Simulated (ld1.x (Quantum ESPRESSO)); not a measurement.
**Sn: generating and testing an ultrasoft potential**

Task: generate the file, and judge it by its errors in other configurations, its logarithmic derivatives, its ghosts and its cutoff.

Method: ld1.x (Quantum ESPRESSO) 7.5, PBE, scalar-relativistic.

## Step 1: Settings

Typed settings, in words:

```
element                 : tin (Sn, Z = 50)
type                    : ultrasoft
frozen core             : [Kr]
valence charge          : 14
reference configuration : 4d10 5s2 5p2
partial waves           : 5s (bound): rcut 1.80, rcutus 2.35 bohr; 5s channel at 3.15 Ry: rcut 1.80, rcutus 2.35 bohr; 5p (bound): rcut 1.95, rcutus 2.40 bohr; 5p channel at 3.5 Ry: rcut 1.95, rcutus 2.40 bohr; 4d (bound): rcut 0.95, rcutus 1.05 bohr; 4d channel at 3.35 Ry: rcut 0.95, rcutus 1.05 bohr
local potential         : all-electron potential smoothed inside 1.35 bohr (lloc = -1)
core correction         : Bessel-smoothed model core inside 1.00 bohr
augmentation charge     : built from norm-conserving waves at rcut, not smoothed further
```

An earlier all-electron run gives the scale for the radii.

All-electron outer shells of the reference configuration (PBE, scalar-relativistic, ld1.x):

```csv
shell,level (eV),outermost node (bohr),outermost maximum (bohr)
4s,-133.93,0.40,0.74
4p,-89.70,0.41,0.79
4d,-25.84,0.39,0.88
5s,-10.55,0.98,2.01
5p,-3.69,1.09,2.55
```

## Step 2: The generation run

Contents of Sn.in:

```
 &input
   title='Sn', zed=50., rel=1, dft='PBE', iswitch=3,
   config='[Kr] 4d10 5s2 5p2',
   nld=3, rlderiv=2.60, eminld=-4.0, emaxld=5.0, deld=0.02
 /
 &inputp
   pseudotype=3, tm=.true., lloc=-1, rcloc=1.35,
   nlcc=.true., new_core_ps=.true., rcore=1.00,
   file_pseudopw='Sn.UPF', file_wfcaegen='ae.wfc', file_wfcncgen='nc.wfc', file_beta='beta', file_chi='chi', file_wfcusgen='us.wfc'
 /
6
5S  1  0   2.00   0.00  1.80  2.35  0.0
5S  1  0   0.00   3.15  1.80  2.35  0.0
5P  2  1   2.00   0.00  1.95  2.40  0.0
5P  2  1   0.00   3.50  1.95  2.40  0.0
4D  3  2  10.00   0.00  0.95  1.05  0.0
4D  3  2   0.00   3.35  0.95  1.05  0.0
 &test
   configts(1)='4d10 5s2 5p2'
 /
```

Command:

```console
ld1.x < Sn.in > Sn.out
```

What the program wrote to Sn.out (without the banner and most projector matrices):

```text
     Program LD1 v.7.5
     --------------------------- All-electron run ----------------------------

     Sn
     scalar relativistic calculation

     atomic number is 50.00
     dft =PBE   lsd =0 sic =0 latt =0  beta=0.20 tr2=1.0E-14
     Exchange-correlation= PBE
                           (   1   4   3   4   0   0   0)
     mesh =1243 r(mesh) = 100.78374 a.u. xmin = -7.00 dx = 0.01250
     1 Ry =  13.60569312 eV, c = 137.03599908

     n l     nl                  e(Ry)          e(Ha)          e(eV)
     1 0     1S 1( 2.00)     -2132.5094     -1066.2547    -29014.2686
     2 0     2S 1( 2.00)      -321.9321      -160.9660     -4380.1088
     2 1     2P 1( 6.00)      -288.9932      -144.4966     -3931.9523
     3 0     3S 1( 2.00)       -62.1247       -31.0624      -845.2497
     3 1     3P 1( 6.00)       -51.3616       -25.6808      -698.8107
     4 0     4S 1( 2.00)        -9.8437        -4.9218      -133.9301
     4 1     4P 1( 6.00)        -6.5928        -3.2964       -89.7001
     3 2     3D 1(10.00)       -34.7961       -17.3980      -473.4246
     4 2     4D 1(10.00)        -1.8991        -0.9496       -25.8391
     5 0     5S 1( 2.00)        -0.7753        -0.3877       -10.5488
     5 1     5P 1( 2.00)        -0.2715        -0.1358        -3.6941

     final scf error:  8.2E-15 reached in  31 iterations

     Etot =  -12354.410875 Ry,   -6177.205437 Ha, -168090.323077 eV

     Ekin =   12899.149735 Ry,    6449.574868 Ha,  175501.872843 eV
     Encl =  -29875.374000 Ry,  -14937.687000 Ha, -406475.170578 eV
     Eh   =    4951.344976 Ry,    2475.672488 Ha,   67366.480290 eV
     Exc  =    -329.531586 Ry,    -164.765793 Ha,   -4483.505633 eV

     normalization and overlap integrals

     s(1S/1S) =  1.000000  <r> =   0.0291  <r2> =    0.0011  r(max) =   0.0188
     s(2S/2S) =  1.000000  <r> =   0.1255  <r2> =    0.0186  r(max) =   0.1054
     s(2P/2P) =  1.000000  <r> =   0.1096  <r2> =    0.0147  r(max) =   0.0853
     s(3S/3S) =  1.000000  <r> =   0.3393  <r2> =    0.1317  r(max) =   0.3090
     s(3P/3P) =  1.000000  <r> =   0.3377  <r2> =    0.1323  r(max) =   0.3013
     s(4S/4S) =  1.000000  <r> =   0.8186  <r2> =    0.7582  r(max) =   0.7412
     s(4P/4P) =  1.000000  <r> =   0.8859  <r2> =    0.8969  r(max) =   0.7890
     s(3D/3D) =  1.000000  <r> =   0.3146  <r2> =    0.1175  r(max) =   0.2498
     s(4D/4D) =  1.000000  <r> =   1.0991  <r2> =    1.4383  r(max) =   0.8829
     s(5S/5S) =  1.000000  <r> =   2.3966  <r2> =    6.5684  r(max) =   2.0147
     s(5P/5P) =  1.000000  <r> =   3.2510  <r2> =   12.4120  r(max) =   2.5548

     ------------------------ End of All-electron run ------------------------

     --------------------- Generating US pseudopotential ---------------------

      Generating local potential from pseudized AE potential:
      Matching radius rcloc =   1.3500

      Local pseudo, rcloc= 1.334 Estimated cut-off energy=    14.11 Ry

      Computing core charge for nlcc:

       r > 1.00 : true rho core
      Core charge pseudized with two Bessel functions
      Integrated core pseudo-charge :  12.55

      Wfc   5S  rcut= 1.800  Using Troullier-Martins method
      Wfc-us  5S rcutus= 2.370  Estimated cut-off energy=     8.38 Ry

      Wfc   5S  rcut= 1.800  Using Troullier-Martins method
      Wfc-us  5S rcutus= 2.370  Estimated cut-off energy=    18.02 Ry

      Wfc   5P  rcut= 1.941  Using Troullier-Martins method
      Wfc-us  5P rcutus= 2.370  Estimated cut-off energy=    13.12 Ry

      Wfc   5P  rcut= 1.941  Using Troullier-Martins method
      Wfc-us  5P rcutus= 2.370  Estimated cut-off energy=    23.52 Ry

      Wfc   4D  rcut= 0.940  Using Troullier-Martins method
      Wfc-us  4D rcutus= 1.039  Estimated cut-off energy=   105.00 Ry

      Wfc   4D  rcut= 0.940  Using Troullier-Martins method
      Wfc-us  4D rcutus= 1.039  Estimated cut-off energy=   122.94 Ry

     ------------------- End of pseudopotential generation -------------------

     [... the all-electron block is printed once more ...]


     Computing logarithmic derivative in   2.60321
     Computing logarithmic derivative in   2.60321
     Computing the partial wave expansion
     R is outside the sphere for l=    0 j= 0.00
     R is outside the sphere for l=    0 j= 0.00
     R is outside the sphere for l=    1 j= 0.00
     R is outside the sphere for l=    1 j= 0.00
     R is outside the sphere for l=    2 j= 0.00
     R is outside the sphere for l=    2 j= 0.00

     ---------------------- Testing the pseudopotential ----------------------

     Sn
     scalar relativistic calculation

     atomic number is 50.00   valence charge is 14.00
     dft =PBE   lsd =0 sic =0 latt =0  beta=0.20 tr2=1.0E-14
     mesh =1243 r(mesh) = 100.78374 xmin = -7.00 dx = 0.01250

     n l     nl             e AE (Ry)        e PS (Ry)    De AE-PS (Ry)
     3 2     4D   1(10.00)       -1.89914       -1.89916        0.00002
     1 0     5S   1( 2.00)       -0.77532       -0.77533        0.00000
     2 1     5P   1( 2.00)       -0.27151       -0.27151        0.00000

     eps = 1.3E-15  iter =  4

     Etot =  -12354.410875 Ry,   -6177.205437 Ha, -168090.323077 eV
     Etotps =  -165.009788 Ry,     -82.504894 Ha,   -2245.072538 eV

     Ekin =     108.054443 Ry,      54.027221 Ha,    1470.155588 eV
     Encl =    -325.985977 Ry,    -162.992988 Ha,   -4435.265165 eV
     Ehrt =     119.592774 Ry,      59.796387 Ha,    1627.142579 eV
     Ecxc =     -50.501489 Ry,     -25.250745 Ha,    -687.107764 eV
     (Ecc =     -27.070871 Ry,     -13.535435 Ha,    -368.317963 eV)
     Epseu=     -16.169538 Ry,      -8.084769 Ha,    -219.997776 eV

     ---------------------- End of pseudopotential test ----------------------
```

Wall time 1.1 s (1 thread of Neoverse-V2, shared host). This counts the later configuration tests of the new file too.

Partial waves on a coarse radial grid (AE all-electron, PS pseudo):

| r (bohr) | 4d AE | 4d PS |
| --- | --- | --- |
| 0.120 | -0.3820 | 0.0158 |
| 0.240 | -0.5072 | 0.1135 |
| 0.360 | -0.1172 | 0.3196 |
| 0.480 | 0.3674 | 0.5889 |
| 0.600 | 0.7357 | 0.8363 |
| 0.720 | 0.9474 | 0.9932 |
| 0.840 | 1.0292 | 1.0453 |
| 0.960 | 1.0231 | 1.0246 |
| 1.080 | 0.9657 | 0.9657 |
| 1.200 | 0.8825 | 0.8825 |
| 1.320 | 0.7895 | 0.7895 |
| 1.440 | 0.6963 | 0.6963 |
| 1.560 | 0.6080 | 0.6080 |
| 1.680 | 0.5272 | 0.5272 |
| 1.800 | 0.4548 | 0.4548 |
| 1.920 | 0.3910 | 0.3910 |
| 2.040 | 0.3352 | 0.3352 |
| 2.160 | 0.2868 | 0.2868 |
| 2.280 | 0.2449 | 0.2449 |
| 2.400 | 0.2089 | 0.2089 |
| 2.520 | 0.1780 | 0.1780 |
| 2.640 | 0.1516 | 0.1516 |
| 2.760 | 0.1290 | 0.1290 |
| 2.880 | 0.1097 | 0.1097 |
| 3.000 | 0.0932 | 0.0932 |
| 3.120 | 0.0791 | 0.0791 |

## Step 3: Testing the new file in other configurations

Contents of Sn.test.in:

```
 &input
   title='Sn', zed=50., rel=1, dft='PBE', iswitch=2,
   config='[Kr] 4d10 5s2 5p2'
 /
 &test
   file_pseudo='Sn.UPF', nconf=8,
   configts(1)='4d10 5s2 5p2',
   configts(2)='4d10 5s2 5p1',
   configts(3)='4d10 5s2 5p0',
   configts(4)='4d10 5s1 5p0',
   configts(5)='4d10 5s2 5p2.3',
   configts(6)='4d9 5s2 5p3',
   configts(7)='4d9 5s2 5p2',
   configts(8)='4d10 5s1 5p3'
 /
```

Command:

```console
ld1.x < Sn.test.in > Sn.test.out
```

Sn.test.out, the pseudopotential blocks:

```text
     ---------------------- Testing the pseudopotential ----------------------

     Sn
     scalar relativistic calculation

     atomic number is 50.00   valence charge is 14.00
     dft =PBE   lsd =0 sic =0 latt =0  beta=0.20 tr2=1.0E-14
     mesh =1243 r(mesh) = 100.78374 xmin = -7.00 dx = 0.01250

     n l     nl             e AE (Ry)        e PS (Ry)    De AE-PS (Ry)
     3 2     4D   1(10.00)       -1.89914       -1.89916        0.00002
     1 0     5S   1( 2.00)       -0.77532       -0.77533        0.00000
     2 1     5P   1( 2.00)       -0.27151       -0.27151        0.00000

     eps = 1.3E-15  iter =  4

     Etot =  -12354.410875 Ry,   -6177.205437 Ha, -168090.323077 eV
     Etotps =  -165.009788 Ry,     -82.504894 Ha,   -2245.072538 eV

     Ekin =     108.054443 Ry,      54.027221 Ha,    1470.155588 eV
     Encl =    -325.985977 Ry,    -162.992988 Ha,   -4435.265165 eV
     Ehrt =     119.592774 Ry,      59.796387 Ha,    1627.142579 eV
     Ecxc =     -50.501489 Ry,     -25.250745 Ha,    -687.107764 eV
     (Ecc =     -27.070871 Ry,     -13.535435 Ha,    -368.317963 eV)
     Epseu=     -16.169538 Ry,      -8.084769 Ha,    -219.997776 eV

     ---------------------- End of pseudopotential test ----------------------

     ---------------------- Testing the pseudopotential ----------------------

     Sn
     scalar relativistic calculation

     atomic number is 50.00   valence charge is 14.00
     dft =PBE   lsd =0 sic =0 latt =0  beta=0.20 tr2=1.0E-14
     mesh =1243 r(mesh) = 100.78374 xmin = -7.00 dx = 0.01250

     n l     nl             e AE (Ry)        e PS (Ry)    De AE-PS (Ry)
     3 2     4D   1(10.00)       -2.48469       -2.48232       -0.00237
     1 0     5S   1( 2.00)       -1.30909       -1.30915        0.00006
     2 1     5P   1( 1.00)       -0.75374       -0.75383        0.00009

     eps = 1.2E-16  iter = 12

     Etot =  -12353.905608 Ry,   -6176.952804 Ha, -168083.448573 eV
     Etotps =  -164.504391 Ry,     -82.252196 Ha,   -2238.196268 eV
     dEtot_ae =       0.505267 Ry
     dEtot_ps =       0.505397 Ry,   Delta E=      -0.000130 Ry

     Ekin =     107.880783 Ry,      53.940392 Ha,    1467.792831 eV
     Encl =    -317.853901 Ry,    -158.926951 Ha,   -4324.622637 eV
     Ehrt =     111.849661 Ry,      55.924831 Ha,    1521.792169 eV
     Ecxc =     -50.107645 Ry,     -25.053822 Ha,    -681.749236 eV
     (Ecc =     -27.070871 Ry,     -13.535435 Ha,    -368.317963 eV)
     Epseu=     -16.273290 Ry,      -8.136645 Ha,    -221.409394 eV

     ---------------------- End of pseudopotential test ----------------------

     ---------------------- Testing the pseudopotential ----------------------

     Sn
     scalar relativistic calculation

     atomic number is 50.00   valence charge is 14.00
     dft =PBE   lsd =0 sic =0 latt =0  beta=0.20 tr2=1.0E-14
     mesh =1243 r(mesh) = 100.78374 xmin = -7.00 dx = 0.01250

     n l     nl             e AE (Ry)        e PS (Ry)    De AE-PS (Ry)
     3 2     4D   1(10.00)       -3.17575       -3.16941       -0.00634  !
     1 0     5S   1( 2.00)       -1.91763       -1.91832        0.00069
     2 1     5P   1( 0.00)       -1.30765       -1.30845        0.00080

     eps = 4.9E-16  iter =  9

     Etot =  -12352.880119 Ry,   -6176.440059 Ha, -168069.496083 eV
     Etotps =  -163.478288 Ry,     -81.739144 Ha,   -2224.235424 eV
     dEtot_ae =       1.530756 Ry
     dEtot_ps =       1.531500 Ry,   Delta E=      -0.000744 Ry

     Ekin =     107.663382 Ry,      53.831691 Ha,    1464.834933 eV
     Encl =    -308.280977 Ry,    -154.140489 Ha,   -4194.376375 eV
     Ehrt =     103.341169 Ry,      51.670585 Ha,    1406.028235 eV
     Ecxc =     -49.656973 Ry,     -24.828486 Ha,    -675.617534 eV
     (Ecc =     -27.070871 Ry,     -13.535435 Ha,    -368.317963 eV)
     Epseu=     -16.544889 Ry,      -8.272445 Ha,    -225.104683 eV

     ---------------------- End of pseudopotential test ----------------------

     ---------------------- Testing the pseudopotential ----------------------

     Sn
     scalar relativistic calculation

     atomic number is 50.00   valence charge is 14.00
     dft =PBE   lsd =0 sic =0 latt =0  beta=0.20 tr2=1.0E-14
     mesh =1243 r(mesh) = 100.78374 xmin = -7.00 dx = 0.01250

     n l     nl             e AE (Ry)        e PS (Ry)    De AE-PS (Ry)
     3 2     4D   1(10.00)       -4.04706       -4.03628       -0.01079  !
     1 0     5S   1( 1.00)       -2.64311       -2.64521        0.00210
     2 1     5P   1( 0.00)       -1.96962       -1.97197        0.00235

     eps = 3.5E-16  iter =  9

     Etot =  -12350.603760 Ry,   -6175.301880 Ha, -168038.524645 eV
     Etotps =  -161.200165 Ry,     -80.600083 Ha,   -2193.239979 eV
     dEtot_ae =       3.807115 Ry
     dEtot_ps =       3.809623 Ry,   Delta E=      -0.002508 Ry

     Ekin =     108.147581 Ry,      54.073790 Ha,    1471.422798 eV
     Encl =    -296.114341 Ry,    -148.057170 Ha,   -4028.840850 eV
     Ehrt =      93.393366 Ry,      46.696683 Ha,    1270.681477 eV
     Ecxc =     -49.044054 Ry,     -24.522027 Ha,    -667.278352 eV
     (Ecc =     -27.070871 Ry,     -13.535435 Ha,    -368.317963 eV)
     Epseu=     -17.582717 Ry,      -8.791358 Ha,    -239.225051 eV

     ---------------------- End of pseudopotential test ----------------------

     ---------------------- Testing the pseudopotential ----------------------

     Sn
     scalar relativistic calculation

     atomic number is 50.00   valence charge is 14.00
     dft =PBE   lsd =0 sic =0 latt =0  beta=0.20 tr2=1.0E-14
     mesh =1243 r(mesh) = 100.78374 xmin = -7.00 dx = 0.01250

     n l     nl             e AE (Ry)        e PS (Ry)    De AE-PS (Ry)
     3 2     4D   1(10.00)       -1.75141       -1.75179        0.00038
     1 0     5S   1( 2.00)       -0.63645       -0.63647        0.00002
     2 1     5P   1( 2.30)       -0.14657       -0.14658        0.00001

     eps = 1.4E-15  iter =  9

     Etot =  -12354.473285 Ry,   -6177.236643 Ha, -168091.172217 eV
     Etotps =  -165.072216 Ry,     -82.536108 Ha,   -2245.921911 eV
     dEtot_ae =      -0.062411 Ry
     dEtot_ps =      -0.062428 Ry,   Delta E=       0.000017 Ry

     Ekin =     108.091209 Ry,      54.045604 Ha,    1470.655818 eV
     Encl =    -328.043231 Ry,    -164.021615 Ha,   -4463.255532 eV
     Ehrt =     121.643792 Ry,      60.821896 Ha,    1655.048102 eV
     Ecxc =     -50.599793 Ry,     -25.299897 Ha,    -688.445261 eV
     (Ecc =     -27.070871 Ry,     -13.535435 Ha,    -368.317963 eV)
     Epseu=     -16.164192 Ry,      -8.082096 Ha,    -219.925037 eV

     ---------------------- End of pseudopotential test ----------------------
```

3 tests gave no usable energy difference (4d9 5s2 5p3; 4d9 5s2 5p2; 4d10 5s1 5p3); the test run stopped with "negative rho".

Excitation and ionisation energies from 4d10 5s2 5p2, with the error of the potential.

| valence configuration | charge | ΔE all-electron (eV) | error AE − PS (meV) |
| --- | --- | --- | --- |
| 4d10 5s2 5p1 | +1 | 6.875 | -1.8 |
| 4d10 5s2 5p0 | +2 | 20.827 | -10 |
| 4d10 5s1 5p0 | +3 | 51.798 | -34 |
| 4d10 5s2 5p2.3 | -0.3 | -0.849 | +0.2 |

## Step 4: Does it scatter like the atom?

Taken from the files of the generation run. The phase is arctan(r·u′/u) with u = r·R, unwrapped, with energies in Ry. A pole is an energy at which the radial function vanishes at the test radius. The pseudo phase is shifted by a multiple of π to meet the all-electron one at the reference energy. Levels narrower than the energy grid can be missing from the poles. The last column is the largest difference on the grid between −1 and +1 Ry.

```tsv
channel	radius (bohr)	reference (Ry)	poles AE	poles PS	window around the reference with phases within 0.05 rad (Ry)	largest difference near zero (rad)
s	2.60	-0.78	0.64	0.64	the whole range	0.000
p	2.60	-0.27	1.92	1.73, 1.95	below 1.7	0.003
d	2.60	-1.90	-1.82, 4.21	-1.82, 4.21	the whole range	0.000
```

Phases (rad) along the scan:

| E (Ry) | p AE | p PS | d AE | d PS |
| --- | --- | --- | --- | --- |
| -4.00 | 1.357 | 1.355 | 1.373 | 1.373 |
| -3.52 | 1.339 | 1.337 | 1.357 | 1.357 |
| -3.04 | 1.315 | 1.313 | 1.335 | 1.335 |
| -2.56 | 1.283 | 1.281 | 1.294 | 1.294 |
| -2.08 | 1.236 | 1.234 | 1.056 | 1.056 |
| -1.60 | 1.160 | 1.159 | -1.739 | -1.739 |
| -1.12 | 1.017 | 1.016 | -1.827 | -1.827 |
| -0.64 | 0.662 | 0.661 | -1.890 | -1.890 |
| -0.16 | -0.312 | -0.312 | -1.973 | -1.973 |
| 0.32 | -1.089 | -1.091 | -2.112 | -2.112 |
| 0.80 | -1.357 | -1.360 | -2.413 | -2.413 |
| 1.28 | -1.479 | -1.483 | -3.161 | -3.161 |
| 1.76 | -1.552 | -1.619 | -4.003 | -4.003 |
| 2.24 | -1.605 | -4.747 | -4.359 | -4.359 |
| 2.72 | -1.651 | -4.793 | -4.517 | -4.517 |
| 3.20 | -1.695 | -4.837 | -4.605 | -4.605 |
| 3.68 | -1.746 | -4.887 | -4.664 | -4.664 |
| 4.16 | -1.814 | -4.950 | -4.708 | -4.708 |
| 4.64 | -1.920 | -5.046 | -4.746 | -4.745 |

## Step 5: Cutoff and ghost test in a Bessel basis

A separate test, outside the generator: the pseudo-atom's Hamiltonian at the reference potential is diagonalised in spherical Bessel functions j_l(qr) that vanish at 20 bohr, with q² up to the cutoff.

All-electron valence levels (Ry): 5s -0.7753, 5p -0.2715, 4d -1.8991. The lowest levels of each channel (Ry) by cutoff; the last column sums, over occupied levels, occupation times the distance from the level at 400 Ry. A positive value is a state of the box, at any cutoff.

| cutoff (Ry) | s #1 | s #2 | p #1 | d #1 | f #1 | Σ f·Δε (mRy) |
| --- | --- | --- | --- | --- | --- | --- |
| 8 | -0.7754 | -0.0332 | -0.2716 | -0.0227 | 0.1045 | 18764.9 |
| 15 | -7.4949 | -0.7753 | -0.2717 | -0.3005 | 0.1045 | 15986.8 |
| 30 | -37.5171 | -0.7753 | -0.2718 | -1.0790 | 0.1045 | 8201.6 |
| 45 | -43.0285 | -0.7753 | -0.2719 | -1.6005 | 0.1045 | 2986.6 |
| 70 | -43.7940 | -0.7753 | -0.2720 | -1.8708 | 0.1045 | 284.0 |
| 100 | -43.8028 | -0.7753 | -0.2720 | -1.8981 | 0.1045 | 10.6 |
| 110 | -43.8046 | -0.7753 | -0.2720 | -1.8985 | 0.1045 | 6.7 |
| 160 | -43.8054 | -0.7753 | -0.2720 | -1.8990 | 0.1045 | 1.9 |
| 180 | -43.8055 | -0.7753 | -0.2720 | -1.8991 | 0.1045 | 0.8 |
| 230 | -43.8058 | -0.7753 | -0.2720 | -1.8991 | 0.1045 | 0.5 |
| 400 | -43.8060 | -0.7753 | -0.2720 | -1.8992 | 0.1045 | 0.0 |

The sum stays within 10 mRy from 110 Ry and within 1 mRy from 180 Ry. The sum leaves out empty levels, which can need more. Ghost test: ghost state, bound below the all-electron valence or empty levels of the same l: s at -596.0 eV.

## Step 6: Results

| quantity | value |
| --- | --- |
| cutoffs for 10 and 1 mRy, occupied levels | 110 Ry and 180 Ry |
| bound ghosts | s at -596.01 eV |
| largest test error (AE − PS) | -34 meV, for 4d10 5s1 5p0 (3 tests unsolved) |
| largest phase difference near zero energy, channels read | 0.003 rad |
| lowest eigenvalue of the overlap (Bessel basis) | 0.078 (s) |

What this shows: It has a bound ghost (s), a state that the atom doesn't have, and that rules the file out. By total energies transferability is fair where solved: the largest error is 34 meV on 51.8 eV, for 4d10 5s1 5p0. That test lies far up in energy; among those under 40 eV, nearer to bonding, the largest error is 10 meV. The test run broke off, so the later configurations were never tried; the verdict rests on few tests. The potential is hard: the looser tolerance needs 110 Ry. The slowest level is 4d: taken alone it needs 110 Ry to come within 1 mRy, against 6 Ry or less for 5s. Near zero energy the phases of the channels with partial waves agree within 0.003 rad. All of this concerns the isolated atom, not yet a solid.
